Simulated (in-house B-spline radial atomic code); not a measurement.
# Cu²⁷⁺: other nuclei and constants

Aim: how the energy and levels of Cu²⁷⁺ answer to the model or size of the nucleus and the speed of light.

The numbers are computed with in-house B-spline radial atomic code version 1 (Dirac-Hartree-Fock, average of configuration, Fermi nucleus, basis-set limit), except any that are marked as measured or tabulated.

### 1 What is computed

```
element       : copper (Z = 29)
charge        : +27
electrons     : 2
configuration : 1s2
Hamiltonian   : Dirac-Coulomb
nucleus       : Fermi, rms radius 3.882 fm
```

Input settings:

```ini
Z = 29
electrons = 2.0
configuration = 1s2
hamiltonian = dirac
method = hf
spin_polarised = False
nucleus = fermi
rms_radius = 3.8823
mass_number = 63
atomic_mass = 62.929597119
speed_of_light = 137.035999084
```

The reference is known from an earlier run: -832.308980 hartree (electron-nucleus part -1701.8904, recoil term 0.007255536) in all. Up to eight levels, counted from the top:

| orbital | occupation | energy (eV) | <r> (bohr) |
| --- | --- | --- | --- |
| 1s1/2 | 2 | -11076.5 | 0.05163 |

### 2 Gaussian nucleus

The settings differ from step 1 so:

```diff
@@ -6,3 +6,3 @@
 spin_polarised = False
-nucleus = fermi
+nucleus = gauss
 rms_radius = 3.8823
```

Main fields of the result record, rounded:

```text
{
  "status": "converged",
  "iterations": 6,
  "energy [hartree]": {"total": -832.308987029, "kinetic": 851.379900788, "nuclear": -1701.89047973, "coulomb": 36.4031838256, "exact_exchange": -18.2015919128},
  "breit [hartree]": {"gaunt": 0.318423, "retardation": 0.0, "frequency_dependence": 0.0},
  "qed [hartree]": {"self_energy": 0.4453625, "uehling": -0.04076252, "wichmann_kroll": 0.0003065755},
  "recoil [hartree]": 0.007255536,
  "total_with_corrections [hartree]": -831.578401991,
  "orbitals [hartree, bohr; first row names the columns]": [
    ["name", "occ", "eps", "<r>"],
    ["1s1/2", 2.0, -407.05369756, 0.051626]
  ],
  "sum_r [bohr^k]": {"-1": 58.6861, "1": 0.1032511, "2": 0.007145944},
  "energy_minus_base [hartree]": -6.70753411e-06,
  "energy_minus_base_with_corrections [hartree]": -6.79287996e-06
}
```

Wall time 0.05 s (1 thread, shared host).

energy_minus_base is the energy less that of the reference run.

### 3 Uniform sphere

The settings differ from step 2 so:

```diff
@@ -6,3 +6,3 @@
 spin_polarised = False
-nucleus = gauss
+nucleus = sphere
 rms_radius = 3.8823
```

From the record:

```text
{
  "status": "converged",
  "iterations": 6,
  "energy [hartree]": {"total": -832.308975844, "kinetic": 851.379840543, "nuclear": -1701.89040803, "coulomb": 36.4031832894, "exact_exchange": -18.2015916447},
  "breit [hartree]": {"gaunt": 0.3184229, "retardation": 0.0, "frequency_dependence": 0.0},
  "qed [hartree]": {"self_energy": 0.4453624, "uehling": -0.04076218, "wichmann_kroll": 0.0003065753},
  "recoil [hartree]": 0.007255536,
  "total_with_corrections [hartree]": -831.578390543,
  "orbitals [hartree, bohr; first row names the columns]": [
    ["name", "occ", "eps", "<r>"],
    ["1s1/2", 2.0, -407.0536921, 0.051626]
  ],
  "sum_r [bohr^k]": {"-1": 58.6861, "1": 0.1032512, "2": 0.007145944},
  "energy_minus_base [hartree]": 4.47813875e-06,
  "energy_minus_base_with_corrections [hartree]": 4.65445999e-06
}
```

Wall time 0.05 s (1 thread, shared host).

### 4 Nearly point-like nucleus (rms radius 0.01 fm)

The settings differ from step 3 so:

```diff
@@ -6,4 +6,4 @@
 spin_polarised = False
-nucleus = sphere
-rms_radius = 3.8823
+nucleus = gauss
+rms_radius = 0.01
 mass_number = 63
```

From the record:

```text
{
  "status": "converged",
  "iterations": 6,
  "energy [hartree]": {"total": -832.315647, "kinetic": 851.403567746, "nuclear": -1701.92096603, "coulomb": 36.4035025684, "exact_exchange": -18.2017512842},
  "breit [hartree]": {"gaunt": 0.3184327, "retardation": 0.0, "frequency_dependence": 0.0},
  "qed [hartree]": {"self_energy": 0.4453624, "uehling": -0.04078288, "wichmann_kroll": 0.0003066386},
  "recoil [hartree]": 0.007255595,
  "total_with_corrections [hartree]": -831.585072552,
  "orbitals [hartree, bohr; first row names the columns]": [
    ["name", "occ", "eps", "<r>"],
    ["1s1/2", 2.0, -407.05694786, 0.051625]
  ],
  "sum_r [bohr^k]": {"-1": 58.68693, "1": 0.1032503, "2": 0.007145838},
  "energy_minus_base [hartree]": -0.00666667786,
  "energy_minus_base_with_corrections [hartree]": -0.00667735402
}
```

Wall time 0.13 s (1 thread, shared host).

### 5 Rms radius × 0.98

The settings differ from step 4 so:

```diff
@@ -6,4 +6,4 @@
 spin_polarised = False
-nucleus = gauss
-rms_radius = 0.01
+nucleus = fermi
+rms_radius = 3.8047
 mass_number = 63
```

From the record:

```text
{
  "status": "converged",
  "iterations": 6,
  "energy [hartree]": {"total": -832.309238037, "kinetic": 851.38076898, "nuclear": -1701.89160494, "coulomb": 36.4031958378, "exact_exchange": -18.2015979189},
  "breit [hartree]": {"gaunt": 0.3184233, "retardation": 0.0, "frequency_dependence": 0.0},
  "qed [hartree]": {"self_energy": 0.4453624, "uehling": -0.04076308, "wichmann_kroll": 0.0003065778},
  "recoil [hartree]": 0.007255539,
  "total_with_corrections [hartree]": -831.578653225,
  "orbitals [hartree, bohr; first row names the columns]": [
    ["name", "occ", "eps", "<r>"],
    ["1s1/2", 2.0, -407.05382006, 0.051626]
  ],
  "sum_r [bohr^k]": {"-1": 58.68613, "1": 0.1032511, "2": 0.00714594},
  "energy_minus_base [hartree]": -0.000257715441,
  "energy_minus_base_with_corrections [hartree]": -0.00025802774
}
```

Wall time 0.05 s (1 thread, shared host).

### 6 Rms radius × 1.02

The settings differ from step 5 so:

```diff
@@ -7,3 +7,3 @@
 nucleus = fermi
-rms_radius = 3.8047
+rms_radius = 3.9599
 mass_number = 63
```

From the record:

```text
{
  "status": "converged",
  "iterations": 6,
  "energy [hartree]": {"total": -832.308717671, "kinetic": 851.378943561, "nuclear": -1701.8892467, "coulomb": 36.4031709338, "exact_exchange": -18.2015854669},
  "breit [hartree]": {"gaunt": 0.3184226, "retardation": 0.0, "frequency_dependence": 0.0},
  "qed [hartree]": {"self_energy": 0.4453625, "uehling": -0.04076171, "wichmann_kroll": 0.0003065729},
  "recoil [hartree]": 0.007255534,
  "total_with_corrections [hartree]": -831.578132236,
  "orbitals [hartree, bohr; first row names the columns]": [
    ["name", "occ", "eps", "<r>"],
    ["1s1/2", 2.0, -407.0535661, 0.051626]
  ],
  "sum_r [bohr^k]": {"-1": 58.68607, "1": 0.1032512, "2": 0.007145948},
  "energy_minus_base [hartree]": 0.000262650692,
  "energy_minus_base_with_corrections [hartree]": 0.00026296202
}
```

Run time: 0.05 s. Hardware: 1 thread, shared host.

### 7 Speed of light × 0.95

Input settings:

```ini
Z = 29
electrons = 2.0
configuration = 1s2
hamiltonian = dirac
method = hf
spin_polarised = False
nucleus = fermi
rms_radius = 3.8823
mass_number = 63
atomic_mass = 62.929597119
speed_of_light = 130.1841991298
```

From the record:

```text
{
  "status": "converged",
  "iterations": 6,
  "energy [hartree]": {"total": -833.342405905, "kinetic": 854.580528718, "nuclear": -1706.15785208, "coulomb": 36.4698349233, "exact_exchange": -18.2349174617},
  "orbitals [hartree, bohr; first row names the columns]": [
    ["name", "occ", "eps", "<r>"],
    ["1s1/2", 2.0, -407.55374422, 0.051541]
  ],
  "sum_r [bohr^k]": {"-1": 58.83326, "1": 0.1030811, "2": 0.007125421},
  "energy_minus_base [hartree]": -1.03342558
}
```

Wall time 0.04 s (1 thread, shared host).

### 8 The shifts

All values are changes from the reference run; energy changes under 2e-05 eV count as noise.

| change | Δ total energy (eV) | Δ 1s1/2 level (eV) |
| --- | --- | --- |
| Gaussian nucleus | -0.0001825 | -8.906e-05 |
| uniform sphere | +0.0001219 | +5.948e-05 |
| nearly point-like nucleus (rms radius 0.01 fm) | -0.1814 | -0.08853 |
| rms radius × 0.98 | -0.007013 | -0.003422 |
| rms radius × 1.02 | +0.007147 | +0.003488 |
| speed of light × 0.95 | -28.12 | -13.61 |

**Reading.** The largest shift, -28.12 eV, belongs to the run "speed of light × 0.95". A radius 2 % larger raises the energy by 0.00715 eV, and one 2 % smaller lowers it by 0.00701 eV. At a fixed rms radius the shape of the nuclear charge matters less than that: at most 0.00018 eV.
